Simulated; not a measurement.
# MoW4: one candidate of a structure search, part 3 of 4

Where does this trial cell of MoW4 go when cell and atoms are let free?

DFT PBE, scalar-relativistic, plane waves, PAW.

### Step 4. Spin check on a coarse mesh

The input, input.yaml:

```yaml
crystal:
  lattice:
    - [1.4982726868, 0.8650281391, 10.5814752105]
    - [-1.4982726868, 0.8650281391, 10.5814752105]
    - [0.0, -1.7300562781, 10.5814752105]
  atoms:
    - { symbol: Mo, position: [0.0, 0.0, 0.0], spin: 1.0 }
    - { symbol: W, position: [0.2000335457, 0.2000335457, 0.2000335457] }
    - { symbol: W, position: [0.7999664543, 0.7999664543, 0.7999664543] }
    - { symbol: W, position: [0.3996282151, 0.3996282151, 0.3996282151] }
    - { symbol: W, position: [0.6003717849, 0.6003717849, 0.6003717849] }
basis:
  ecutwfc: 420
kpoints:
  mp_grid: { grid: [6, 6, 6] }
hamiltonian:
  xc: pbe
scf:
  occupations: { method: gaussian, width: 0.1 }
  lower_state_search: "off"
output:
  forces: true
  stress: true
  eigenvalues: true
  populations: true
magnetization:
  spin_polarized: true
```

Launch:

```
$ dft run input.yaml --threads 1 --pin off --max-ram 2560MiB --backend cpu --events-out ev --progress --plain --runs-dir out
```

Standard output (excerpt; [...] marks lines left out):

```text
[...]
SCF converged after 15 iterations
Magnetization: 0.0000 μB (35.0000 up, 35.0000 down)
Absolute magnetization: 0.0000 μB (∫|ρ↑−ρ↓|, with the PAW one-centre terms)
Spin contamination: 0.0000 ħ² per cell (⟨S²⟩ above its minimum at these occupations)
[...]
        0.000000       0.028122      -0.000000
        0.000000      -0.000000       0.012869
  P = ⅓ Tr σ = 0.0230 GPa (0.230 kbar)
--- Band table (eV; the first three rows and the last of 64) ---
[...]
--- Löwdin populations: 5 sites ---
  site symbol       q [e]    m [muB]
     0     Mo     14.0735     0.0000
     1      W     13.8603     0.0000
     2      W     13.8603     0.0000
     3      W     13.8146    -0.0000
     4      W     13.8146    -0.0000
  spilling = 0.008237 (of n_electrons = 70.000000)
```

It took 23 s on 1 thread of AMD EPYC 7R43 (Zen 3), shared host; peak memory 0.51 GiB.

By site:

```
atom  Löwdin electrons
 Mo1             14.07
  W2             13.86
  W3             13.86
  W4             13.81
  W5             13.81
```

The Löwdin counts miss 0.58 of the 70 electrons, which the atomic orbitals do not span, so they are no charges.

The same cell is solved with trial moments on Mo. The largest site moment that stays is 0.00 μB and the cell's total 0.00 μB. The workflow keeps spin only above 0.25 μB on a site, so the next run goes without spin.

### Step 5. Final relaxation

The end of the coarse run is made exact in the group found at a tolerance of 0.06 Å and reduced to its primitive cell.

input.yaml, as its differences from that of step 4:

```diff
@@ -6,3 +6,3 @@
   atoms:
-    - { symbol: Mo, position: [0.0, 0.0, 0.0], spin: 1.0 }
+    - { symbol: Mo, position: [0.0, 0.0, 0.0] }
     - { symbol: W, position: [0.2000335457, 0.2000335457, 0.2000335457] }
@@ -14,3 +14,3 @@
 kpoints:
-  mp_grid: { grid: [6, 6, 6] }
+  mp_grid: { grid: [12, 12, 12] }
 hamiltonian:
@@ -19,3 +19,2 @@
   occupations: { method: gaussian, width: 0.1 }
-  lower_state_search: "off"
 output:
@@ -24,4 +23,6 @@
   eigenvalues: true
-  populations: true
-magnetization:
-  spin_polarized: true
+relax:
+  adjacent_minimum: "off"
+  f_tol: 0.01
+  max_steps: 80
+  cell: { stress_tol: 0.05 }
```

Launch:

```
$ dft run input.yaml --threads 1 --pin off --max-ram 2560MiB --backend cpu --events-out ev --progress --plain --runs-dir out
```

Standard output:

```text
Warning: RAYON_NUM_THREADS=1 ignored (pool sized by the plan → 1); use --threads N
basis.fft_grid_basis auto: the FFT boxes are laid along the combinations [[1, 0, -1], [0, 1, -1], [0, 0, 1]] of the cell's own vectors, 2.997, 2.997 and 10.722 Å long. The dense box has 24×24×72 points. Along the cell's own vectors, as sized, it would have 72×72×72, 9.00 times as many. Of the 12 symmetry operations that the crystal satisfies within crystal.symmetry.tolerance (time reversal apart; of a slab, those that keep its plane) the dense box along the cell's own vectors carries 12, and the one as laid loses 8 of those. basis.fft_grid_basis: typed keeps the cell's own vectors: state it where this run's energies or levels are differenced outside the engine with another run's, or held beside a run that keeps those vectors.
[... 9 set-up lines as earlier in the session ...]
Crystal: 5 atoms, lattice volume = 82.285 Å³
Basis set: ecut = 420 eV, 1565 PW (Γ), FFT grids on a1−a3, a2−a3, a3, exchange–correlation on 48×48×144 points (8 copies of the dense FFT grid, shifted against one another)
Bands: 42, of which v1, the nominal top of the filled ones, is band 35 counted from 1 (34 counted from 0)
[... 1 set-up line as earlier in the session ...]
Space group: R-3m (ITA 166), of the structure as read, at distance tolerance 4.3e-5 Å
k-points: 189 of 1728
[... 8 set-up lines as earlier in the session ...]
SCF iter   1: F=—  HF=-46493.313928 eV  |F-HF|=—  |Δ(HF+E_count)|=         —  Δρ=5.80e-3  dr2=1.76e-2  ethr=1.77e-3  ⟨swp⟩=4.3  Hψ=29729  notcnv=0
preconditioner: auto → Kerker (q_TF=auto, 2.656 Å⁻¹)  [metal: Δε(μ)=0.004 eV  Ē_g=4.547 eV  σ=0.100 eV  W_gap=0.03  n_scr=32 (ndim 8)  ℏωp=22.4 eV  f_vac=0.000  D(μ)=3.47/eV (n_scr^D=32)]
SCF iter   2: F=—  HF=-46493.311600 eV  |F-HF|=—  |Δ(HF+E_count)|=   2.33e-3  Δρ=3.21e-3  dr2=6.07e-3  ethr=2.51e-5  ⟨swp⟩=1.1  Hψ=9481  notcnv=0
SCF iter   3: F=—  HF=-46493.310882 eV  |F-HF|=—  |Δ(HF+E_count)|=   7.17e-4  Δρ=2.95e-4  dr2=6.70e-5  ethr=8.67e-6  ⟨swp⟩=2.5  Hψ=13045  notcnv=0
SCF iter   4: F=—  HF=-46493.310889 eV  |F-HF|=—  |Δ(HF+E_count)|=   6.82e-6  Δρ=5.95e-5  dr2=3.98e-6  ethr=9.57e-8  ⟨swp⟩=2.0  Hψ=10298  notcnv=0
SCF iter   5: F=—  HF=-46493.310889 eV  |F-HF|=—  |Δ(HF+E_count)|=   5.43e-7  Δρ=1.35e-5  dr2=1.17e-7  ethr=5.68e-9  ⟨swp⟩=2.2  Hψ=9874  notcnv=0
SCF iter   6: F=-46493.310889 eV  HF=-46493.310889 eV  |F-HF|=1.96e-9  |Δ(HF+E_count)|=   1.69e-8  Δρ=2.63e-6  dr2=5.88e-9  ethr=1.43e-10  ⟨swp⟩=7.3  Hψ=28467  notcnv=0
SCF 1 converged in 6 iterations: F = -46493.310889 eV  dr2 = 5.88e-9
relax step   1: F+E_penalty+E_count = -46493.31088861 eV  Δ(F+E_penalty+E_count) = +0.000e0 eV  max|allowed force component| = 9.691e-2 eV/Å  Δτ_max = 0.0000 Å  P = +0.757 GPa  Ω = 82.285 Å³  (6 SCF iters, dr2 threshold 1.00e-7 eV, accepted)
Crystal: 5 atoms, lattice volume = 83.388 Å³
Basis set: ecut = 420 eV, 1589 PW (Γ), FFT grids on a1−a3, a2−a3, a3, exchange–correlation on 48×48×144 points (8 copies of the dense FFT grid, shifted against one another)
[... 2 set-up lines as earlier in the session ...]
iter 1 solved again at ethr=9.45e-6 eV; its pass at ethr=3.10e-3 eV (dr2=6.61e-3 eV) is discarded
SCF iter   1: F=—  HF=-46493.303003 eV  |F-HF|=—  |Δ(HF+E_count)|=         —  Δρ=1.98e-3  dr2=6.33e-3  ethr=9.45e-6  ⟨swp⟩=2.0  Hψ=37386  notcnv=0
preconditioner: auto → Kerker (q_TF=auto, 2.650 Å⁻¹)  [metal: Δε(μ)=0.011 eV  Ē_g=4.495 eV  σ=0.100 eV  W_gap=0.06  n_scr=32 (ndim 8)  ℏωp=22.3 eV  f_vac=0.000  D(μ)=3.25/eV (n_scr^D=32)]
SCF iter   2: F=—  HF=-46493.302631 eV  |F-HF|=—  |Δ(HF+E_count)|=   3.72e-4  Δρ=1.14e-3  dr2=1.86e-3  ethr=9.04e-6  ⟨swp⟩=1.0  Hψ=7938  notcnv=0
SCF iter   3: F=—  HF=-46493.302446 eV  |F-HF|=—  |Δ(HF+E_count)|=   1.85e-4  Δρ=1.23e-4  dr2=1.31e-5  ethr=2.66e-6  ⟨swp⟩=1.9  Hψ=9211  notcnv=0
SCF iter   4: F=—  HF=-46493.302461 eV  |F-HF|=—  |Δ(HF+E_count)|=   1.52e-5  Δρ=2.03e-5  dr2=4.71e-7  ethr=1.87e-8  ⟨swp⟩=2.0  Hψ=11029  notcnv=0
iter 5 did not close the SCF: its close was put off for the readings that it lacked (scf_convergence_deferred on its scf_iter line)
SCF iter   5: F=-46493.302461 eV  HF=-46493.302461 eV  |F-HF|=2.68e-8  |Δ(HF+E_count)|=   4.84e-8  Δρ=4.56e-6  dr2=3.79e-8  ethr=6.72e-10  ⟨swp⟩=2.1  Hψ=11134  notcnv=0
SCF iter   6: F=-46493.302461 eV  HF=-46493.302461 eV  |F-HF|=4.87e-10  |Δ(HF+E_count)|=   4.80e-9  Δρ=1.11e-6  dr2=1.05e-9  ethr=5.42e-11  ⟨swp⟩=3.1  Hψ=24096  notcnv=0
SCF 2 converged in 6 iterations: F = -46493.302461 eV  dr2 = 1.05e-9
relax step   2: F+E_penalty+E_count = -46493.30246107 eV  Δ(F+E_penalty+E_count) = +8.428e-3 eV  max|allowed force component| = 9.958e-2 eV/Å  Δτ_max = 0.0124 Å  P = -2.709 GPa  Ω = 83.388 Å³  energy of the carried Pulay correction = -4.326e-4 eV  (6 SCF iters, dr2 threshold 5.00e-7 eV, rejected (line search))
Crystal: 5 atoms, lattice volume = 82.521 Å³
iter 1 solved again at ethr=1.70e-6 eV; its pass at ethr=3.10e-3 eV (dr2=1.19e-3 eV) is discarded
SCF iter   1: F=—  HF=-46493.312152 eV  |F-HF|=—  |Δ(HF+E_count)|=         —  Δρ=1.18e-3  dr2=1.23e-3  ethr=1.70e-6  ⟨swp⟩=2.2  Hψ=41679  notcnv=0
preconditioner: auto → Kerker (q_TF=auto, 2.654 Å⁻¹)  [metal: Δε(μ)=0.007 eV  Ē_g=4.538 eV  σ=0.100 eV  W_gap=0.04  n_scr=32 (ndim 8)  ℏωp=22.4 eV  f_vac=0.000  D(μ)=3.38/eV (n_scr^D=32)]
SCF iter   2: F=—  HF=-46493.312043 eV  |F-HF|=—  |Δ(HF+E_count)|=   1.09e-4  Δρ=6.90e-4  dr2=3.99e-4  ethr=1.70e-6  ⟨swp⟩=1.0  Hψ=7938  notcnv=0
SCF iter   3: F=—  HF=-46493.311980 eV  |F-HF|=—  |Δ(HF+E_count)|=   6.37e-5  Δρ=7.30e-5  dr2=5.44e-6  ethr=5.70e-7  ⟨swp⟩=2.0  Hψ=10417  notcnv=0
SCF iter   4: F=—  HF=-46493.311997 eV  |F-HF|=—  |Δ(HF+E_count)|=   1.75e-5  Δρ=1.31e-5  dr2=2.27e-7  ethr=7.77e-9  ⟨swp⟩=2.0  Hψ=10832  notcnv=0
SCF iter   5: F=—  HF=-46493.311997 eV  |F-HF|=—  |Δ(HF+E_count)|=   1.05e-8  Δρ=2.47e-6  dr2=6.94e-9  ethr=3.25e-10  ⟨swp⟩=1.2  Hψ=8019  notcnv=0
SCF iter   6: F=—  HF=-46493.311997 eV  |F-HF|=—  |Δ(HF+E_count)|=   1.83e-9  Δρ=6.04e-7  dr2=4.56e-10  ethr=9.92e-12  ⟨swp⟩=2.4  Hψ=11817  notcnv=0
SCF iter   7: F=-46493.311997 eV  HF=-46493.311997 eV  |F-HF|=1.46e-11  |Δ(HF+E_count)|=  7.28e-11  Δρ=1.19e-7  dr2=8.88e-12  ethr=1.00e-12  ⟨swp⟩=5.8  Hψ=29123  notcnv=0
SCF 3 converged in 7 iterations: F = -46493.311997 eV  dr2 = 8.88e-12
relax step   3: F+E_penalty+E_count = -46493.31199703 eV  Δ(F+E_penalty+E_count) = -1.108e-3 eV  max|allowed force component| = 1.867e-2 eV/Å  Δτ_max = 0.0050 Å  P = -0.014 GPa  Ω = 82.521 Å³  energy of the carried Pulay correction = -9.315e-5 eV  (7 SCF iters, accepted)
Crystal: 5 atoms, lattice volume = 82.540 Å³
iter 1 solved again at ethr=1.72e-7 eV; its pass at ethr=3.10e-3 eV (dr2=1.21e-4 eV) is discarded
SCF iter   1: F=—  HF=-46493.311993 eV  |F-HF|=—  |Δ(HF+E_count)|=         —  Δρ=1.63e-4  dr2=1.21e-4  ethr=1.72e-7  ⟨swp⟩=2.4  Hψ=34769  notcnv=0
preconditioner: auto → Kerker (q_TF=auto, 2.654 Å⁻¹)  [metal: Δε(μ)=0.003 eV  Ē_g=4.536 eV  σ=0.100 eV  W_gap=0.02  n_scr=32 (ndim 8)  ℏωp=22.4 eV  f_vac=0.000  D(μ)=3.39/eV (n_scr^D=32)]
SCF iter   2: F=—  HF=-46493.311992 eV  |F-HF|=—  |Δ(HF+E_count)|=   7.67e-7  Δρ=8.59e-5  dr2=3.44e-5  ethr=1.72e-7  ⟨swp⟩=1.0  Hψ=7938  notcnv=0
SCF iter   3: F=—  HF=-46493.312009 eV  |F-HF|=—  |Δ(HF+E_count)|=   1.66e-5  Δρ=1.02e-5  dr2=3.26e-7  ethr=4.92e-8  ⟨swp⟩=1.1  Hψ=7974  notcnv=0
SCF iter   4: F=—  HF=-46493.312007 eV  |F-HF|=—  |Δ(HF+E_count)|=   1.61e-6  Δρ=2.70e-6  dr2=1.24e-8  ethr=4.65e-10  ⟨swp⟩=1.8  Hψ=8700  notcnv=0
iter 5 did not close the SCF: its close was put off for the readings that it lacked (scf_convergence_deferred on its scf_iter line)
SCF iter   5: F=-46493.312007 eV  HF=-46493.312007 eV  |F-HF|=2.87e-9  |Δ(HF+E_count)|=   2.18e-9  Δρ=9.78e-7  dr2=3.19e-9  ethr=1.76e-11  ⟨swp⟩=2.1  Hψ=11064  notcnv=0
SCF iter   6: F=-46493.312007 eV  HF=-46493.312007 eV  |F-HF|=5.09e-11  |Δ(HF+E_count)|=  2.91e-10  Δρ=2.24e-7  dr2=6.79e-11  ethr=4.55e-12  ⟨swp⟩=1.6  Hψ=21483  notcnv=0
SCF 4 converged in 6 iterations: F = -46493.312007 eV  dr2 = 6.79e-11
relax step   4: F+E_penalty+E_count = -46493.31200702 eV  Δ(F+E_penalty+E_count) = -9.986e-6 eV  max|allowed force component| = 1.045e-2 eV/Å  Δτ_max = 0.0011 Å  P = -0.082 GPa  Ω = 82.540 Å³  energy of the carried Pulay correction = -1.007e-4 eV  (6 SCF iters, dr2 threshold 2.18e-8 eV, accepted)
Crystal: 5 atoms, lattice volume = 82.514 Å³
iter 1 solved again at ethr=8.63e-8 eV; its pass at ethr=3.10e-3 eV (dr2=6.04e-5 eV) is discarded
SCF iter   1: F=—  HF=-46493.312015 eV  |F-HF|=—  |Δ(HF+E_count)|=         —  Δρ=1.08e-4  dr2=6.04e-5  ethr=8.63e-8  ⟨swp⟩=1.1  Hψ=28855  notcnv=0
preconditioner: auto → Kerker (q_TF=auto, 2.655 Å⁻¹)  [metal: Δε(μ)=0.005 eV  Ē_g=4.538 eV  σ=0.100 eV  W_gap=0.03  n_scr=32 (ndim 8)  ℏωp=22.4 eV  f_vac=0.000  D(μ)=3.38/eV (n_scr^D=32)]
SCF iter   2: F=—  HF=-46493.312035 eV  |F-HF|=—  |Δ(HF+E_count)|=   1.94e-5  Δρ=5.82e-5  dr2=1.80e-5  ethr=8.63e-8  ⟨swp⟩=1.0  Hψ=7938  notcnv=0
SCF iter   3: F=—  HF=-46493.312030 eV  |F-HF|=—  |Δ(HF+E_count)|=   4.53e-6  Δρ=6.86e-6  dr2=6.41e-8  ethr=2.57e-8  ⟨swp⟩=1.4  Hψ=8151  notcnv=0
iter 4 did not close the SCF: its close was put off for the readings that it lacked (scf_convergence_deferred on its scf_iter line)
SCF iter   4: F=-46493.312030 eV  HF=-46493.312030 eV  |F-HF|=1.06e-9  |Δ(HF+E_count)|=   3.62e-9  Δρ=1.60e-6  dr2=2.09e-9  ethr=9.15e-11  ⟨swp⟩=2.1  Hψ=10875  notcnv=0
iter 5 did not close the SCF: its close was put off for the readings that it lacked (scf_convergence_deferred on its scf_iter line)
SCF iter   5: F=-46493.312030 eV  HF=-46493.312030 eV  |F-HF|=2.11e-10  |Δ(HF+E_count)|=  3.64e-10  Δρ=3.63e-7  dr2=2.77e-10  ethr=2.99e-12  ⟨swp⟩=2.0  Hψ=11561  notcnv=0
SCF iter   6: F=-46493.312030 eV  HF=-46493.312030 eV  |F-HF|=2.18e-11  |Δ(HF+E_count)|=  3.64e-11  Δρ=9.23e-8  dr2=7.19e-12  ethr=1.00e-12  ⟨swp⟩=1.5  Hψ=17039  notcnv=0
SCF 5 converged in 6 iterations: F = -46493.312030 eV  dr2 = 7.19e-12
relax step   5: F+E_penalty+E_count = -46493.31203002 eV  Δ(F+E_penalty+E_count) = -2.300e-5 eV  max|allowed force component| = 1.308e-3 eV/Å  Δτ_max = 0.0006 Å  P = +0.005 GPa  Ω = 82.514 Å³  energy of the carried Pulay correction = -9.056e-5 eV  (6 SCF iters, dr2 threshold 3.11e-8 eV, accepted)
[... 1 set-up line as earlier in the session ...]
iter 1 solved again at ethr=6.06e-9 eV; its pass at ethr=3.10e-3 eV (dr2=4.24e-6 eV) is discarded
SCF iter   1: F=—  HF=-46493.312106 eV  |F-HF|=—  |Δ(HF+E_count)|=         —  Δρ=1.10e-5  dr2=9.03e-9  ethr=6.06e-9  ⟨swp⟩=4.0  Hψ=54150  notcnv=0
SCF iter   2: F=—  HF=-46493.312126 eV  |F-HF|=—  |Δ(HF+E_count)|=   2.00e-5  Δρ=5.74e-6  dr2=2.52e-9  ethr=1.29e-11  ⟨swp⟩=2.5  Hψ=14658  notcnv=0
iter 3 did not close the SCF: its close was put off for the readings that it lacked (scf_convergence_deferred on its scf_iter line)
SCF iter   3: F=-46493.312126 eV  HF=-46493.312126 eV  |F-HF|=2.18e-11  |Δ(HF+E_count)|=   2.00e-8  Δρ=3.15e-7  dr2=4.94e-11  ethr=3.60e-12  ⟨swp⟩=2.8  Hψ=14746  notcnv=0
iter 4 did not close the SCF: its close was put off for the readings that it lacked (scf_convergence_deferred on its scf_iter line)
SCF iter   4: F=-46493.312126 eV  HF=-46493.312126 eV  |F-HF|=0.00e0  |Δ(HF+E_count)|=  2.91e-11  Δρ=1.20e-7  dr2=8.08e-12  ethr=1.00e-12  ⟨swp⟩=1.0  Hψ=7938  notcnv=0
iter 5 did not close the SCF: its close was put off for the readings that it lacked (scf_convergence_deferred on its scf_iter line)
SCF iter   5: F=-46493.312126 eV  HF=-46493.312126 eV  |F-HF|=1.46e-11  |Δ(HF+E_count)|=    0.00e0  Δρ=1.32e-8  dr2=1.39e-13  ethr=1.00e-12  ⟨swp⟩=1.0  Hψ=7938  notcnv=0
iter 6 did not close the SCF: its close was put off for the readings that it lacked (scf_convergence_deferred on its scf_iter line)
SCF iter   6: F=-46493.312126 eV  HF=-46493.312126 eV  |F-HF|=7.28e-12  |Δ(HF+E_count)|=  1.46e-11  Δρ=1.73e-9  dr2=2.97e-15  ethr=1.00e-12  ⟨swp⟩=1.0  Hψ=7938  notcnv=0
SCF iter   7: F=-46493.312126 eV  HF=-46493.312126 eV  |F-HF|=7.28e-12  |Δ(HF+E_count)|=  7.28e-12  Δρ=4.44e-10  dr2=1.59e-16  ethr=1.00e-12  ⟨swp⟩=1.0  Hψ=16692  notcnv=0
SCF 6 converged in 7 iterations: F = -46493.312126 eV  dr2 = 1.59e-16
relax step   6: F+E_penalty+E_count = -46493.31212556 eV  Δ(F+E_penalty+E_count) = -9.555e-5 eV  max|allowed force component| = 1.311e-3 eV/Å  Δτ_max = 0.0000 Å  P = +0.005 GPa  Ω = 82.514 Å³  stress off target by 7.40e-3 GPa  SCF on the basis re-selected at this cell (its energy is not comparable with the rows above)  (7 SCF iters)
basis re-selected at this cell: Δ(F+E_penalty+E_count) = -9.555e-5 eV, ΔP = -0.000 GPa vs the last step (what re-selecting the basis moved, of the pressure what is left beyond the Pulay correction that the steps carried, after the strain that the cell walked since its last selection, with what the two solves' SCF thresholds leave and, on support functions, any second-order correction that the steps lacked; it is no measure of the basis error at this ecutwfc). This SCF's stress stands 7.40e-3 GPa from its target on what of the cell is left free (relax.cell.stress_tol is 5.00e-2 GPa) and its largest allowed force component is 1.31e-3 eV/Å (relax.f_tol is 1.00e-2 eV/Å): within both
SCF converged after 7 iterations
Free energy (F): -46493.312126 eV
Harris-Foulkes:  -46493.312126 eV  (|F-HF|=7.28e-12)
Internal energy: -46493.295211 eV  (E = F + TS)
E sigma→0 (E₀):  -46493.303668 eV
Entropy (-TS):   -0.016914 eV (-3.383 meV/atom)
Fermi energy:    21.015506 eV
--- Per-component energies (eV) ---
  E_band       = -448.674252
  E_kinetic    = 2236.565877
  E_local      = -3376.187005  (includes V_loc(G=0)·N_el)
  E_nonlocal   = 146.196988
  E_hartree    = 1184.772581
  E_xc         = -1249.073573
  E_vxc        = -1181.358152  (∫ρ·V_xc dr)
  E_paw        = -37451.024656  (= ΣΔE_a)
  E_vpaw       = -643.436913  (= ΣTr[D̂ρ^β])
  E_aug_tail   = -0.000210  (compensation charges beyond the density's cutoff)
  E_ewald      = -7984.545214
  E_smearing   = -0.016914  (= −TS)
  E_closure    = 0.000000  (closes the sum)
  Σ components = -46493.312126   (vs F -46493.312126, Δ=0.00e0)
--- Forces (eV/Å), atoms counted from 1 ---
  atom   1  Mo     0.00000000     0.00000000    -0.00000000
  atom   2  W      0.00000000    -0.00000000    -0.00131138
  atom   3  W      0.00000000     0.00000000     0.00131138
  atom   4  W      0.00000000     0.00000000     0.00020686
  atom   5  W      0.00000000    -0.00000000    -0.00020686
  max |Σ_I F_I| component: 1.16e-18 eV/Å
--- Stress (GPa, compression-positive) ---
        0.007397       0.000000       0.000000
        0.000000       0.007397      -0.000000
        0.000000      -0.000000      -0.000509
  P = ⅓ Tr σ = 0.0048 GPa (0.048 kbar)
--- Band table (eV; the first three rows and the last of 189) ---
  k-point 0: bands = ["-52.8199", "-52.7905", "-52.7316", "-52.6743", "-39.7547", "-17.6145", "-17.3437", "-16.8539", "-16.8539", "-16.8369", "-16.7943", "-16.7943", "-16.6969", "-16.6969", "-16.6115", "-16.6115", "-16.4736", "-13.8052", "-13.5280", "-13.5280", "12.1824", "13.8609", "14.4617", "15.5051", "16.0432", "19.1339", "19.1339", "19.5852", "19.5852", "19.6484", "19.6484", "20.2889", "20.3167", "20.3593", "20.3593", "20.4328", "20.4328", "21.8734", "22.0198", "22.1333", "22.2375", "22.2375"]
  k-point 1: bands = ["-52.8154", "-52.7873", "-52.7299", "-52.6739", "-39.7498", "-17.5976", "-17.3419", "-16.9166", "-16.8793", "-16.8693", "-16.8042", "-16.7804", "-16.7443", "-16.7049", "-16.6292", "-16.6141", "-16.4664", "-13.8023", "-13.5656", "-13.5371", "12.4214", "14.0496", "14.6701", "15.7150", "16.2263", "19.0417", "19.2235", "19.2756", "19.3735", "19.4924", "19.5621", "19.7326", "19.8704", "20.3482", "20.6786", "21.0585", "21.1232", "21.4083", "21.5721", "21.7559", "21.7942", "22.0712"]
  k-point 2: bands = ["-52.8029", "-52.7784", "-52.7253", "-52.6733", "-39.7363", "-17.5524", "-17.3442", "-17.0512", "-16.9693", "-16.9088", "-16.8464", "-16.8330", "-16.8237", "-16.7250", "-16.6496", "-16.6231", "-16.4705", "-13.7949", "-13.6669", "-13.5616", "13.0990", "14.5480", "15.2043", "16.2383", "16.7202", "18.4351", "18.6702", "18.8307", "18.9843", "19.0475", "19.4583", "20.1621", "20.1811", "20.4785", "20.5608", "20.6558", "20.7656", "21.2797", "21.5099", "21.7394", "22.0567", "22.3473"]
  k-point 188: bands = ["-52.8198", "-52.7908", "-52.7315", "-52.6743", "-39.7547", "-17.6354", "-17.2871", "-16.8993", "-16.8549", "-16.8549", "-16.7921", "-16.7921", "-16.6989", "-16.6989", "-16.6108", "-16.6108", "-16.4464", "-13.8057", "-13.5280", "-13.5280", "12.4492", "13.0718", "15.2247", "15.3751", "16.0777", "19.3693", "19.3693", "19.4681", "19.4681", "19.5780", "19.5780", "20.2191", "20.2191", "20.2599", "20.2692", "20.2692", "20.2806", "21.3659", "21.3997", "22.8877", "22.8877", "23.1904"]
--- Relaxed structure (5 steps of the walk, 4 accepted, 1 SCFs on fresh bases) ---
  F+E_penalty+E_count = -46493.31212556 eV   max|allowed force component| = 1.311e-3 eV/Å   (the final SCF, on the basis selected at the relaxed cell)
  cell:  # Å, volume = 82.5143 Å³
    - [1.5003621221014758, 0.866234475093871, 10.58148128585461]
    - [-1.5003621221014758, 0.866234475093871, 10.58148128585461]
    - [-2.627735528433764e-34, -1.7324689501377437, 10.581481285858702]
  atoms:
    - { symbol: Mo, position: [-6.830819275492311e-21, -6.830819275492286e-21, -6.830819275872102e-21] }
    - { symbol: W, position: [0.20021201264083285, 0.20021201264083285, 0.20021201264083285] }
    - { symbol: W, position: [0.7997879873591672, 0.7997879873591672, 0.7997879873591671] }
    - { symbol: W, position: [0.39951375809887446, 0.39951375809887446, 0.3995137580988744] }
    - { symbol: W, position: [0.6004862419011253, 0.6004862419011253, 0.6004862419011253] }
```

It took 3.4 min on 1 thread of AMD EPYC 7R43 (Zen 3), shared host; peak memory 0.77 GiB.

Relaxation path:

```csv
step,energy from step 1 (eV/cell),largest force component (eV/Å),pressure (GPa),volume (Å³)
1,0.0000,0.0969,0.76,82.28
2,0.0084,0.0996,-2.71,83.39
3,-0.0011,0.0187,-0.01,82.52
4,-0.0011,0.0104,-0.08,82.54
5,-0.0011,0.0013,0.00,82.51
6,-0.0012,0.0013,0.00,82.51
```

Step 1 is the start. Step 6 repeats the geometry before it on a plane-wave basis chosen anew for that cell, so its energy need not be comparable with the rows above. Step 2 was tried and not accepted.

Lengths and angles in the start's conventional setting:

|  | before | after | change |
| --- | --- | --- | --- |
| a (Å) | 2.997 | 3.001 | +0.1 % |
| b (Å) | 2.997 | 3.001 | +0.1 % |
| c (Å) | 31.744 | 31.744 | 0.0 % |
| volume (Å³/atom) | 16.46 | 16.50 | +0.3 % |
| shortest distance (Å) | 2.724 | 2.723 | 0.0 % |
| space group (0.01 Å) | R-3m | R-3m | same |

Forces and stress were held to the start's 12 operations: a distortion of lower symmetry was not tested.

[end of part 3 of 4]
